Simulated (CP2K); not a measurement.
# PM3 run of C2H4ClSi (SMILES C=C[SiH]Cl)

What is the vertical doublet–quartet gap of C2H4ClSi at PM3? 

The results are computed with CP2K 2026.2.

7 further runs of the same task are left out: 4 that didn't finish, 3 set aside as unsound or not needed. Runs told in other sessions of the task aren't counted.

## Step 1: The system as given

The species is C2H4ClSi (8 atoms), meant as a doublet with charge 0. SMILES: `C=C[SiH]Cl`. The shape is that of a PBE0-D4/def2-TZVP optimisation.

Bond lengths: C1–C2 1.335 Å, C2–Si3 1.841 Å, Si3–Cl4 2.059 Å, C1–H5 1.087 Å, C1–H6 1.086 Å, C2–H7 1.088 Å, Si3–H8 1.489 Å. Angles: C1–C2–Si3 122.0°, C2–Si3–Cl4 111.3°, C1–C2–H7 119.1°, Si3–C2–H7 118.7°, C2–C1–H5 121.9°, C2–C1–H6 122.0°, C2–Si3–H8 111.0°, Cl4–Si3–H8 109.0°, H5–C1–H6 116.1°.

## Step 2: A single-point energy at PM3

The input, calc.inp:

```
&FORCE_EVAL
   METHOD QUICKSTEP
   &DFT
      CHARGE 0
      MULTIPLICITY 2
      UNRESTRICTED_KOHN_SHAM T
      &QS
         METHOD PM3
         EPS_DEFAULT 1.0E-10
         &SE
            &COULOMB
               CUTOFF [angstrom] 50
               RC_RANGE [angstrom] 0
            &END COULOMB
            &EXCHANGE
               CUTOFF [angstrom] 50
               RC_RANGE [angstrom] 0
            &END EXCHANGE
         &END SE
      &END QS
      &POISSON
         PERIODIC NONE
         POISSON_SOLVER ANALYTIC
      &END POISSON
      # self-consistent field
      &SCF
         SCF_GUESS ATOMIC
         EPS_SCF 1.0E-07
         MAX_SCF 40
         &OT ON
            MINIMIZER DIIS
            PRECONDITIONER FULL_SINGLE_INVERSE
         &END OT
         &OUTER_SCF
            EPS_SCF 1.0E-07
            MAX_SCF 10
         &END OUTER_SCF
      &END SCF
      # extra output
      &PRINT
         &MOMENTS
            PERIODIC F
            REFERENCE COM
            MAX_MOMENT 1
         &END MOMENTS
         &MO_CUBES
            NLUMO 5
            NHOMO -1
            WRITE_CUBE F
         &END MO_CUBES
         &HIRSHFELD OFF
         &END HIRSHFELD
      &END PRINT
   &END DFT
   # structure
   &SUBSYS
      &CELL
         ABC [angstrom] 11.7 12.3 10
         PERIODIC NONE
      &END CELL
      &COORD
         SCALED T
         C    0.57890598   0.62860569   0.44180000
         C    0.57732479   0.53968699   0.51831000
         Si   0.44637607   0.49286585   0.60248000
         Cl   0.43543590   0.32576829   0.60190000
         H    0.50164957   0.67423171   0.41971000
         H    0.65727350   0.65932927   0.39752000
         H    0.65705128   0.49706098   0.53793000
         H    0.34272650   0.53867886   0.53692000
      &END COORD
   &END SUBSYS
&END FORCE_EVAL

&GLOBAL
   PROJECT_NAME calc
   RUN_TYPE ENERGY
   PRINT_LEVEL MEDIUM
&END GLOBAL
```

Run with:

```sh
$ OMP_NUM_THREADS=1 cp2k.psmp -i calc.inp -o calc.out
```

What it wrote:

```text
CP2K| version string:                                       CP2K version 2026.2
[...]
 GLOBAL| Method name                                                        CP2K
[...]
 GLOBAL| Run type                                                         ENERGY
[...]
                             - Atoms:                                          8
[...]
                             - Spherical basis functions:                     20
[...]
 Number of electrons:                                                         12
[...]
     1 OT DIIS     0.80E-01    0.0     0.22420480       -20.8104163103 -2.08E+01
[...]
    17 OT DIIS     0.80E-01    0.0     0.00000009       -25.2655259091 -2.51E-12
  *** SCF run converged in    17 steps ***
  Core-core repulsion energy [eV]:                           1074.41927972317922
  Core Hamiltonian energy [eV]:                             -1023.85964257977389
  Two-electron integral energy [eV]:                        -1476.13912198607704
  Electronic energy [eV]:                                   -1761.92920357281218
  Total energy [eV]:                                         -687.50992384963331
  Atomic reference energy [eV]:                               687.55204806137363
  Heat of formation [kcal/mol]:                                 0.97140747668401
[...]
 SE_DIPOLE| Moment [Debye]         -0.52718650      -2.16039634       0.53149344
 SE_DIPOLE| Derivative [a.u.]       0.00000000       0.00000000       0.00000000
 *** WARNING in qs_scf_post_se.F:140 :: Printing of MO cube files not ***
 *** implemented for Semi-Empirical method.                           ***
 ENERGY| Total FORCE_EVAL ( QS ) energy [hartree]            -25.265525909075919
[...]
```

Wall time 1.7 s (1 thread of Arm Neoverse V1, shared host); peak memory 0.14 GiB.

## Step 3: The quartet at the same level

The input, gas.inp:

```
&GLOBAL
 PROJECT gas
 RUN_TYPE ENERGY
 PRINT_LEVEL MEDIUM
&END GLOBAL

&FORCE_EVAL
 METHOD Quickstep
 &DFT
  CHARGE 0
  MULTIPLICITY 4
  UKS T
  &QS
   METHOD PM3
   EPS_DEFAULT 1.0E-10
   &SE
    &COULOMB
     CUTOFF [angstrom] 50
     RC_RANGE [angstrom] 0
    &END COULOMB
    &EXCHANGE
     CUTOFF [angstrom] 50
     RC_RANGE [angstrom] 0
    &END EXCHANGE
   &END SE
  &END QS
  &POISSON
   PERIODIC NONE
   POISSON_SOLVER ANALYTIC
  &END POISSON
  &SCF
   SCF_GUESS ATOMIC
   EPS_SCF 1.0E-07
   MAX_SCF 40
   &OT ON
    MINIMIZER CG
    PRECONDITIONER FULL_SINGLE_INVERSE
    LINESEARCH 3PNT
   &END OT
   &OUTER_SCF
    EPS_SCF 1.0E-07
    MAX_SCF 10
   &END OUTER_SCF
  &END SCF
  &PRINT
   &MOMENTS
    PERIODIC F
    REFERENCE COM
    MAX_MOMENT 1
   &END MOMENTS
   &MO_CUBES
    NLUMO 5
    NHOMO -1
    WRITE_CUBE F
   &END MO_CUBES
   &HIRSHFELD OFF
   &END HIRSHFELD
  &END PRINT
 &END DFT
 &SUBSYS
  &CELL
   ABC [angstrom] 11.7 12.3 10
   PERIODIC NONE
  &END CELL
  &COORD
   SCALED T
   C    0.57890598   0.62860569   0.44180000
   C    0.57732479   0.53968699   0.51831000
   Si   0.44637607   0.49286585   0.60248000
   Cl   0.43543590   0.32576829   0.60190000
   H    0.50164957   0.67423171   0.41971000
   H    0.65727350   0.65932927   0.39752000
   H    0.65705128   0.49706098   0.53793000
   H    0.34272650   0.53867886   0.53692000
  &END COORD
 &END SUBSYS
&END FORCE_EVAL
```

Run with:

```sh
$ OMP_NUM_THREADS=1 cp2k.psmp -i gas.inp > gas.out 2>&1
```

What it wrote:

```text
CP2K| version string:                                       CP2K version 2026.2
[...]
 GLOBAL| Method name                                                        CP2K
[...]
 GLOBAL| Run type                                                         ENERGY
[...]
                             - Atoms:                                          8
[...]
                             - Spherical basis functions:                     20
[...]
 Number of electrons:                                                         13
[...]
     1 OT CG       0.64E-01    0.0     0.22226721       -20.8543402226 -2.09E+01
[...]
    31 OT CG       0.30E+00    0.0     0.00000007       -25.1385312623 -1.25E-12
  *** SCF run converged in    31 steps ***
  Core-core repulsion energy [eV]:                           1074.41927972317922
  Core Hamiltonian energy [eV]:                             -1004.25080784386944
  Two-electron integral energy [eV]:                        -1508.44539129336840
  Electronic energy [eV]:                                   -1758.47350349055364
  Total energy [eV]:                                         -684.05422376737454
  Atomic reference energy [eV]:                               687.55204806137363
  Heat of formation [kcal/mol]:                                80.66175083016134
[...]
 SE_DIPOLE| Moment [Debye]         -0.05958142       1.73901878       0.11010215
 SE_DIPOLE| Derivative [a.u.]       0.00000000       0.00000000       0.00000000
 *** WARNING in qs_scf_post_se.F:140 :: Printing of MO cube files not ***
 *** implemented for Semi-Empirical method.                           ***
 ENERGY| Total FORCE_EVAL ( QS ) energy [hartree]            -25.138531262259153
[...]
```

Run time: 3 s. Hardware: 1 thread of Arm Neoverse V1, shared host; peak memory 0.14 GiB.

## Step 4: What came out

At PM3:

```
                                        quantity          value
                           doublet: total energy   -25.26553 Eh
                          doublet: dipole moment         2.29 D
                      doublet: heat of formation   1.0 kcal/mol
                           quartet: total energy   -25.13853 Eh
                          quartet: dipole moment         1.74 D
                      quartet: heat of formation  80.7 kcal/mol
vertical energy of the quartet above the doublet       3.456 eV
```

In words: At this shape the quartet lies 3.46 eV (333 kJ/mol) above the doublet.
